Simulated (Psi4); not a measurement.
**C3H9BO3 (trimethyl borate), step by step**

Wanted: a geometry optimisation (singlet C3H9BO3, PBE0/def2-SVP), then a single-point energy (doublet [C3H9BO3]+, UPBE0/def2-SVP), then a geometry optimisation (doublet [C3H9BO3]+, UPBE0/def2-SVP) of C3H9BO3. 

The calculation is run with Psi4 1.11.

**1. The structure to begin with**

C3H9BO3: 16 atoms, total charge 0, spin state singlet. SMILES: `COB(OC)OC`. The shape is that of a PBE0-D4/def2-TZVP optimisation. The run starts from this shape.

Bond lengths: C1–O2 1.412 Å, O2–B3 1.363 Å, B3–O4 1.363 Å, O4–C5 1.412 Å, B3–O6 1.363 Å, O6–C7 1.412 Å, C1–H8 1.093 Å, C1–H9 1.093 Å, C1–H10 1.090 Å, C5–H11 1.093 Å, C5–H12 1.093 Å, C5–H13 1.090 Å, C7–H14 1.093 Å, C7–H15 1.093 Å, C7–H16 1.090 Å. Some angles: C1–O2–B3 120.2°, O2–B3–O4 120.0°, O2–B3–O6 120.0°, O4–B3–O6 120.0°, B3–O4–C5 120.2°, B3–O6–C7 120.2°, O2–C1–H8 111.3°, O2–C1–H9 111.3°, O2–C1–H10 107.6°, O4–C5–H11 111.3°.

**2. A geometry optimisation at PBE0/def2-SVP (density fitting) (run 1)**

The input, job.inp:

```
memory 1600 mb

molecule {
  0 1
  C
  O 1 1.411674
  B 2 1.362519 1 120.18382
  O 3 1.362525 2 120.00138 1 -0.02223
  C 4 1.411683 3 120.18434 2 179.99922
  O 3 1.362531 2 119.99944 1 -179.98969
  C 6 1.411691 3 120.18245 2 -0.01592
  H 1 1.093218 2 111.27137 3 -60.34376
  H 1 1.09323 8 108.33121 2 -122.61797
  H 1 1.09033 8 109.17344 9 -118.77927
  H 5 1.093229 4 111.26717 3 -60.5326
  H 5 1.09322 11 108.33101 4 -122.6191
  H 5 1.090318 12 109.17392 11 118.78201
  H 7 1.093216 6 111.27187 3 -60.30761
  H 7 1.09322 14 108.33111 6 -122.61761
  H 7 1.090329 14 109.174 15 -118.78106
  units angstrom
  symmetry c1
}


e_tot, wfn = optimize('pbe0/def2-SVP', return_wfn=True)
print_variables()
```

The run is started by

```console
$ psi4 -i job.inp -o job.out -n 1
```

job.out:

```text
Psi4 1.11 release

gradient() will perform analytic gradient computation.

   => Loading Basis Set <=

    Name: DEF2-SVP
    Role: ORBITAL
    Keyword: BASIS

         ---------------------------------------------------------
                                   SCF
                              RKS Reference
                        1 Threads,   1525 MiB Core
         ---------------------------------------------------------

  ==> Geometry <==

    Molecular point group: c1
    Full point group: C1

    Geometry (in Angstrom), charge = 0, multiplicity = 1:

       Center              X                  Y                   Z               Mass
    ------------   -----------------  -----------------  -----------------  -----------------
         C            0.000179772329     1.177780398066    -2.096725165223    12.000000000000
         O            0.000179772329     1.177780398066    -0.685051165223    15.994914619570
         B            0.000179772329    -0.000003939619    -0.000009502792    11.009305360000
[... 12 lines of this table left out ...]
         H            0.002488597879     0.992674235537     3.133175350391     1.007825032230

  Running in c1 symmetry.

  Rotational constants: A =      0.08877  B =      0.08877  C =      0.04552 [cm^-1]
  Rotational constants: A =   2661.35632  B =   2661.28107  C =   1364.79705 [MHz]
  Nuclear repulsion =  318.629893014881759

  Charge       = 0
  Multiplicity = 1
  Electrons    = 56
  Nalpha       = 28
  Nbeta        = 28

  ==> Algorithm <==

  SCF Algorithm Type is DF.
  DIIS enabled.
  MOM disabled.
  Fractional occupation disabled.
  Guess Type is SAD.
  Energy threshold   = 1.00e-08
  Density threshold  = 1.00e-08
  Integral threshold = 1.00e-12

  ==> Primary Basis <==

  Basis Set: DEF2-SVP
    Blend: DEF2-SVP
    Number of shells: 69
    Number of basis functions: 143
    Number of Cartesian functions: 150
    Spherical Harmonics?: true
    Max angular momentum: 2

  ==> DFT Potential <==

   => LibXC <=

    Version 7.1.2

   => Composite Functional: PBE0 <=

    PBE0 Hyb-GGA Exchange-Correlation Functional

    Deriv               =              1
    GGA                 =           TRUE
    Meta                =          FALSE

    Exchange Hybrid     =           TRUE
    MP2 Hybrid          =          FALSE

   => Exchange Functionals <=

    0.7500   Perdew, Burke & Ernzerhof

   => Exact (HF) Exchange <=

    0.2500               HF

   => Correlation Functionals <=

    1.0000   Perdew, Burke & Ernzerhof

   => LibXC Density Thresholds  <==

    XC_HYB_GGA_XC_PBEH:  1.00E-15

   => Molecular Quadrature <=

    Radial Scheme          =       TREUTLER
    Pruning Scheme         =           NONE
    Nuclear Scheme         =       TREUTLER

    Blocking Scheme        =         OCTREE
    BS radius alpha        =              1
    Pruning alpha          =              1
    Radial Points          =             75
    Spherical Points       =            302
    Total Points           =         341039
    Total Blocks           =           2580
    Max Points             =            256
    Max Functions          =            138
    Weights Tolerance      =       1.00E-15

   => Loading Basis Set <=

    Name: (DEF2-SVP AUX)
    Role: JKFIT
    Keyword: DF_BASIS_SCF

  ==> Integral Setup <==

  DFHelper Memory: AOs need 0.107 GiB; user supplied 0.194 GiB.
  SCF_SUBTYPE=INCORE selected. In-core MEM_DF algorithm will be used.
  Using in-core AOs.

  ==> MemDFJK: Density-Fitted J/K Matrices <==

    J tasked:                   Yes
    K tasked:                   Yes
    wK tasked:                   No
    Memory [MiB]:               198
    Algorithm:                 Core
    Schwarz Cutoff:           1E-12
    Mask sparsity (%):       5.8096
    Fitting Condition:        1E-10

   => Auxiliary Basis Set <=

  Basis Set: (DEF2-SVP AUX)
    Blend: DEF2-UNIVERSAL-JKFIT
    Number of shells: 229
    Number of basis functions: 693
    Number of Cartesian functions: 815
    Spherical Harmonics?: true
    Max angular momentum: 4

  Cached 100.0% of DFT collocation blocks in 0.924 [GiB].

  Minimum eigenvalue in the overlap matrix is 9.7562164678E-03.
  Reciprocal condition number of the overlap matrix is 1.7926888086E-03.
    Using symmetric orthogonalization.

  ==> Pre-Iterations <==

  SCF Guess: Superposition of Atomic Densities via on-the-fly atomic UHF (no occupation information).

   -------------------------
    Irrep   Nso     Nmo
   -------------------------
     A        143     143
   -------------------------
    Total     143     143
   -------------------------

  ==> Iterations <==

                           Total Energy        Delta E     RMS |[F,P]|

   @DF-RKS iter SAD:  -368.79531519502001   -3.68795e+02   0.00000e+00
   @DF-RKS iter   1:  -369.33424259128668   -5.38927e-01   6.12165e-03 ADIIS/DIIS
   @DF-RKS iter   2:  -369.26469166668545    6.95509e-02   6.96270e-03 ADIIS/DIIS
   @DF-RKS iter   3:  -369.68193580638410   -4.17244e-01   8.12837e-04 ADIIS/DIIS
   @DF-RKS iter   4:  -369.68693067903877   -4.99487e-03   1.95012e-04 ADIIS/DIIS
   @DF-RKS iter   5:  -369.68725366633913   -3.22987e-04   4.63901e-05 DIIS
   @DF-RKS iter   6:  -369.68727160403188   -1.79377e-05   1.00630e-05 DIIS
   @DF-RKS iter   7:  -369.68727261861079   -1.01458e-06   9.82550e-07 DIIS
   @DF-RKS iter   8:  -369.68727262842856   -9.81777e-09   3.01736e-08 DIIS
   @DF-RKS iter   9:  -369.68727262844658   -1.80194e-11   1.01307e-08 DIIS
   @DF-RKS iter  10:  -369.68727262844425    2.33058e-12   8.52207e-09 DIIS
  Energy and wave function converged.

  ==> Post-Iterations <==

[... 34 lines left out ...]
    Nuclear Repulsion Energy =            318.6298930148817590
[... 3 lines left out ...]
    Empirical Dispersion Energy =           0.0000000000000000
[... 17 lines left out ...]
 Dipole Y            :         -0.0000566            0.0001029            0.0000462
[... 124 lines left out ...]
	Measures of convergence in internal coordinates in au.
[... 140 lines left out ...]
                           Total Energy        Delta E     RMS |[F,P]|
[... 4 lines left out ...]
   @DF-RKS iter   3:  -369.68785574308271   -5.56276e-05   7.21781e-06 DIIS
[... 3 lines left out ...]
   @DF-RKS iter   7:  -369.68785616222067    1.13687e-13   4.70132e-08 DIIS
[... 14 lines left out ...]
  @DF-RKS Final Energy:  -369.68785616223721
[... 6 lines left out ...]
    DFT Exchange-Correlation Energy =     -37.2830852571671514
[... 17 lines left out ...]
 Dipole X            :         -0.0028370            0.0028307           -0.0000063
[... 92 lines left out ...]
	                                 ==> Convergence Check <==
[... 80 lines left out ...]
    Weights Tolerance      =       1.00E-15
[... 40 lines left out ...]
   @DF-RKS iter   2:  -369.68789695522224    7.79166e-07   2.76521e-05 DIIS
[... 3 lines left out ...]
   @DF-RKS iter   6:  -369.68790304578579   -2.32319e-10   9.60389e-08 DIIS
[... 9 lines left out ...]
    Final Occupation by Irrep:
[... 11 lines left out ...]
    Two-Electron Energy =                 485.4842768635901393
[... 3 lines left out ...]
    Total Energy =                       -369.6879030458577517
[... 59 lines left out ...]
    Weights Tolerance      =       1.00E-15
[... 56 lines left out ...]
	  Convergence Criteria     1.00e-06 *    3.00e-04 *             o    1.20e-03 *             o
[... 94 lines left out ...]
   @DF-RKS iter   1:  -369.68790163556849    3.14874e-03   1.15655e-05 DIIS
[... 3 lines left out ...]
   @DF-RKS iter   5:  -369.68790311955320   -3.19437e-09   2.13130e-07 DIIS
[... 3 lines left out ...]
  Energy and wave function converged.
[... 17 lines left out ...]
    One-Electron Energy =               -1136.4958774307585827
[... 3 lines left out ...]
    VV10 Nonlocal Energy =                  0.0000000000000000
[... 17 lines left out ...]
 Dipole Z            :         -0.0008625            0.0019112            0.0010487
[... 97 lines left out ...]
	   Step    Total Energy     Delta E     Max Force     RMS Force      Max Disp      RMS Disp
[... 112 lines left out ...]
   @DF-RKS iter   0:  -369.68806139523957   -3.69688e+02   6.30543e-05
[... 3 lines left out ...]
   @DF-RKS iter   4:  -369.68790769218651   -1.25190e-08   5.02715e-07 DIIS
[... 3 lines left out ...]
  Energy and wave function converged.
[... 17 lines left out ...]
    One-Electron Energy =               -1136.4512406818653290
[... 3 lines left out ...]
    VV10 Nonlocal Energy =                  0.0000000000000000
[... 17 lines left out ...]
 Dipole Z            :          0.0003578           -0.0002594            0.0000984
[... 97 lines left out ...]
	   Step    Total Energy     Delta E     Max Force     RMS Force      Max Disp      RMS Disp
[... 95 lines left out ...]
   @DF-RKS iter   0:  -369.68780051228231   -3.69688e+02   2.82108e-05
[... 3 lines left out ...]
   @DF-RKS iter   4:  -369.68790090157665   -3.29544e-09   1.95298e-07 DIIS
[... 3 lines left out ...]
  Energy and wave function converged.
[... 38 lines left out ...]
    One-Electron Energy =               -1136.4540077316569295
[... 3 lines left out ...]
    VV10 Nonlocal Energy =                  0.0000000000000000
[... 17 lines left out ...]
 Dipole Z            :          0.0030526           -0.0034026           -0.0003500
[... 4 lines left out ...]
	total time  =         13 seconds =       0.22 minutes

         ------------------------------------------------------------
                                   SCF GRAD
         ------------------------------------------------------------

  ==> Geometry <==

    Molecular point group: c1
    Full point group: C1

    Geometry (in Angstrom), charge = 0, multiplicity = 1:

       Center              X                  Y                   Z               Mass
    ------------   -----------------  -----------------  -----------------  -----------------
         C           -0.000059137472     1.170412657184    -2.098633842984    12.000000000000
         O           -0.000059137472     1.170412657184    -0.695281663394    15.994914619570
         B           -0.000059137472     0.000103671083     0.000274463287    11.009305360000
[... 12 lines of this table left out ...]
         H            0.002115491962     1.008610046122     3.140099635962     1.007825032230

  Nuclear repulsion =  318.581259033379581

   => Molecular Quadrature <=

    Radial Scheme          =       TREUTLER
    Pruning Scheme         =           NONE
    Nuclear Scheme         =       TREUTLER

    Blocking Scheme        =         OCTREE
    BS radius alpha        =              1
    Pruning alpha          =              1
    Radial Points          =             75
    Spherical Points       =            302
    Total Points           =         340996
    Total Blocks           =           2551
    Max Points             =            256
    Max Functions          =            137
    Weights Tolerance      =       1.00E-15

  -Total Gradient:
     Atom            X                  Y                   Z
    ------   -----------------  -----------------  -----------------
       1        0.000000487607    -0.000014840052     0.000004575700
       2        0.000002322346     0.000084815819     0.000000906858
       3       -0.000008767098     0.000019414082     0.000011892674
[... 12 lines of this table left out ...]
      16        0.000000281476     0.000001908660    -0.000008263849

	total time  =          5 seconds =       0.08 minutes

    			-----------------------------------------

    			 OPTKING 3.0: for geometry optimizations

    			        with contributions from

    			-----------------------------------------

	                            ===> Fragment 1 <==

	 Z (Atomic Numbers)          Masses                          Geom
	       6.000000            12.000000         -0.00011175  2.21175938 -3.96584320
	       8.000000            15.994915         -0.00011175  2.21175938 -1.31389192
	       5.000000            11.009305         -0.00011175  0.00019591  0.00051866
[... 12 lines of this table left out ...]
	       1.000000             1.007825          0.00399770  1.90599675  5.93392832

	 - Coordinate -           - BOHR/RAD -       - ANG/DEG -
	 R(1,2)           =         2.651951           1.403352
	 R(1,8)           =         2.083705           1.102649
	 R(1,9)           =         2.083723           1.102659
[... 50 lines of this table left out ...]
	 D(5,4,3,6)       =        -0.000034          -0.001931

	        --- Internal Coordinate Step in ANG or DEG, aJ/ANG or AJ/DEG ---
	-------------------------------------------------------------------------------
	           Coordinate      Previous         Force          Change          New
	           ----------      --------        ------          ------        ------
	               R(1,2)       1.40335        0.00003        0.00004       1.40339
	               R(1,8)       1.10265       -0.00003       -0.00001       1.10264
	               R(1,9)       1.10266       -0.00003       -0.00001       1.10265
[... 50 lines of this table left out ...]
	           D(5,4,3,6)      -0.00193       -0.00000        0.00030      -0.00163
	-------------------------------------------------------------------------------

	                                 ==> Convergence Check <==

	Measures of convergence in internal coordinates in au.

	Criteria marked as inactive (o), active & met (*), and active & unmet ( ).

	----------------------------------------------------------------------------------------------
	   Step    Total Energy     Delta E     Max Force     RMS Force      Max Disp      RMS Disp
	----------------------------------------------------------------------------------------------
	  Convergence Criteria     1.00e-06 *    3.00e-04 *             o    1.20e-03 *             o
	----------------------------------------------------------------------------------------------
	     6    -369.68790090    6.79e-06      1.30e-04 *    3.03e-05 o    8.62e-04 *    1.99e-04 o  ~
	----------------------------------------------------------------------------------------------

Next Geometry in Ang
	Fragment 1 (Ang)

	    C  -0.0000629021   1.1707866539  -2.0980902749
	    O  -0.0000849628   1.1696602260  -0.6947027018
	    B  -0.0001322881  -0.0005631507   0.0008972519
[... 12 lines of this table left out ...]
	    H   0.0020067212   1.0104732771   3.1397638064

    Final optimized geometry and variables:
    Molecular point group: c1
    Full point group: C1

    Geometry (in Angstrom), charge = 0, multiplicity = 1:

    C
    O             1    1.403352
    B             2    1.361404      1  120.724517
    O             3    1.361396      2  119.985868      1    0.004244
    C             4    1.403257      3  120.771872      2  179.991197
[... 10 lines of this table left out ...]
    H             7    1.099694     14  108.675508     15 -117.551434

  Variable Map:
  ----------------------------------------------------------------------------
  "CURRENT ENERGY"              =>    -369.687900901874
  "CURRENT REFERENCE ENERGY"    =>    -369.687900901874
  "DD SOLVATION ENERGY"         =>       0.000000000000
  "DFT FUNCTIONAL TOTAL ENERGY" =>    -369.687900901874
  "DFT TOTAL ENERGY"            =>    -369.687900901874
  "DFT VV10 ENERGY"             =>       0.000000000000
  "DFT XC ENERGY"               =>     -37.286599642690
  "GRID ELECTRONS ALPHA"        =>      27.999980450409
  "GRID ELECTRONS BETA"         =>      27.999980450409
  "GRID ELECTRONS TOTAL"        =>      55.999960900817
  "NUCLEAR REPULSION ENERGY"    =>     318.581259033380
  "ONE-ELECTRON ENERGY"         =>   -1136.454007731657
  "OPTIMIZATION ITERATIONS"     =>       6.000000000000
  "PCM POLARIZATION ENERGY"     =>       0.000000000000
  "PE ENERGY"                   =>       0.000000000000
  "SCF ITERATION ENERGY"        =>    -369.687900901874
  "SCF ITERATIONS"              =>       7.000000000000
  "SCF TOTAL ENERGY"            =>    -369.687900901874
  "TWO-ELECTRON ENERGY"         =>     485.471447439093
  "XC GRID RADIAL POINTS"       =>      75.000000000000
  "XC GRID SPHERICAL POINTS"    =>     302.000000000000
  "XC GRID TOTAL POINTS"        =>  340996.000000000000

  Array Variable Map:
  ----------------------------------------------------------------------------
  "CURRENT DIPOLE"              =>       0.000014855961 ... -0.000349970056 1 by 3
  "CURRENT GRADIENT"            =>       0.000000487607 ... -0.000008263849 16 by 3
  "DFT TOTAL GRADIENT"          =>       0.000000487607 ... -0.000008263849 16 by 3
  "SCF DIPOLE"                  =>       0.000014855961 ... -0.000349970056 1 by 3
  "SCF TOTAL ENERGIES"          =>    -369.687800512282 ... -369.687900901874 1 by 8
  "SCF TOTAL GRADIENT"          =>       0.000000487607 ... -0.000008263849 16 by 3

    Psi4 run time: 0:02:03.86

[set-up sections that repeat, and orbital energies of the middle runs, are left out above]
```

The script printed:

```text
Optimizer: Optimization complete!
```

Wall time 2.1 min (1 thread of AMD EPYC 7R43 (Zen 3), shared host); peak memory 1.5 GiB.

Step by step:

```
step  energy from the first frame kept (eV)  largest force (eV/Å)
   0                                 0.0000                0.6045
   1                                -0.0159                0.1697
   2                                -0.0172                0.0481
   3                                -0.0172                0.0241
   4                                -0.0173                0.0220
   5                                -0.0171                0.0044
```

After the run. Bond lengths: C1–O2 1.403 Å, O2–B3 1.361 Å, B3–O4 1.361 Å, O4–C5 1.403 Å, B3–O6 1.361 Å, O6–C7 1.403 Å, C1–H8 1.103 Å, C1–H9 1.103 Å, C1–H10 1.100 Å, C5–H11 1.103 Å, C5–H12 1.103 Å, C5–H13 1.100 Å, C7–H14 1.103 Å, C7–H15 1.103 Å, C7–H16 1.100 Å. Some angles: C1–O2–B3 120.7°, O2–B3–O4 120.0°, O2–B3–O6 120.0°, O4–B3–O6 120.0°, B3–O4–C5 120.8°, B3–O6–C7 120.7°, O2–C1–H8 111.7°, O2–C1–H9 111.7°, O2–C1–H10 108.3°, O4–C5–H11 111.7°.

**3. The doublet cation: the energy at UPBE0/def2-SVP (density fitting) (run 2)**

The input, c3h9bo3.in:

```
memory 1600 mb

molecule {
  1 2
  C      0.499584    -0.651666    -2.258286
  O     -0.168017     0.173024    -1.339813
  B     -0.000225     0.000168     0.000108
  O      0.822629    -0.981247     0.461775
  C      1.007770    -1.173893     1.839359
  O     -0.655076     0.808689     0.878070
  C     -1.506795     1.824971     0.418875
  H      1.594681    -0.576119    -2.153935
  H      0.223208    -1.711537    -2.131221
  H      0.219914    -0.334229    -3.273354
  H      1.431670    -0.278440     2.323400
  H      0.059840    -1.413537     2.349072
  H      1.704712    -2.012965     1.979383
  H     -0.969231     2.556018    -0.207560
  H     -2.340128     1.419953    -0.178929
  H     -1.921961     2.347890     1.292671
  symmetry c1
}

set globals {
  basis def2-SVP
  reference uks
}

energy("pbe0")
```

The run is started by

```console
$ psi4 -i c3h9bo3.in -o c3h9bo3.out -n 1
```

c3h9bo3.out, cut to the lines that bear on the results:

```text
[...]
  Running in c1 symmetry.
[...]
  Nuclear repulsion =  318.581272279077723
[...]
  Multiplicity = 2
[...]
  Nalpha       = 28
  Nbeta        = 27
[...]
    Number of basis functions: 143
[...]
   @DF-UKS iter   1:  -369.09058216107280   -2.86814e-01   4.89432e-03 DIIS/ADIIS
[...]
   @DF-UKS iter  17:  -369.31882984307038   -3.34762e-08   2.43230e-07 DIIS
[...]
   @S^2 Observed:                7.585954393E-01
[...]
    Orbital Energies [Eh]
    ---------------------
    Alpha Occupied:
       1A    -19.520633     2A    -19.450686     3A    -19.440606
       4A    -10.494377     5A    -10.458591     6A    -10.458214
       7A     -7.069441     8A     -1.338986     9A     -1.277145
      10A     -1.254179    11A     -0.942086    12A     -0.902992
      13A     -0.893539    14A     -0.780640    15A     -0.739955
      16A     -0.737930    17A     -0.735986    18A     -0.675153
      19A     -0.674599    20A     -0.652234    21A     -0.652195
      22A     -0.626470    23A     -0.585383    24A     -0.578469
      25A     -0.538216    26A     -0.536981    27A     -0.529076
      28A     -0.512970
    Alpha Virtual:
[...]
  @DF-UKS Final Energy:  -369.31882984307038
   => Energetics <=
    Nuclear Repulsion Energy =            318.5812722790777229
    One-Electron Energy =               -1124.1236656096723436
    Two-Electron Energy =                 473.2156466724804318
    DFT Exchange-Correlation Energy =     -36.9920831849561509
    Empirical Dispersion Energy =           0.0000000000000000
    VV10 Nonlocal Energy =                  0.0000000000000000
    Total Energy =                       -369.3188298430703753
[...]
 Multipole Moments:
 ------------------------------------------------------------------------------------
     Multipole            Electronic (a.u.)      Nuclear  (a.u.)        Total (a.u.)
 ------------------------------------------------------------------------------------
 L = 1.  Multiply by 2.5417464519 to convert [e a0] to [Debye]
 Dipole X            :         -0.4003834            0.0027817           -0.3976017
 Dipole Y            :          0.4861978           -0.0028850            0.4833128
 Dipole Z            :          0.2174502           -0.0005895            0.2168607
 Magnitude           :                                                    0.6623495
[...]
```

Run time: 46 s. Hardware: 1 thread of AMD EPYC 7R43 (Zen 3), shared host; peak memory 1.3 GiB.

(Part 1 of 2 ends here.)
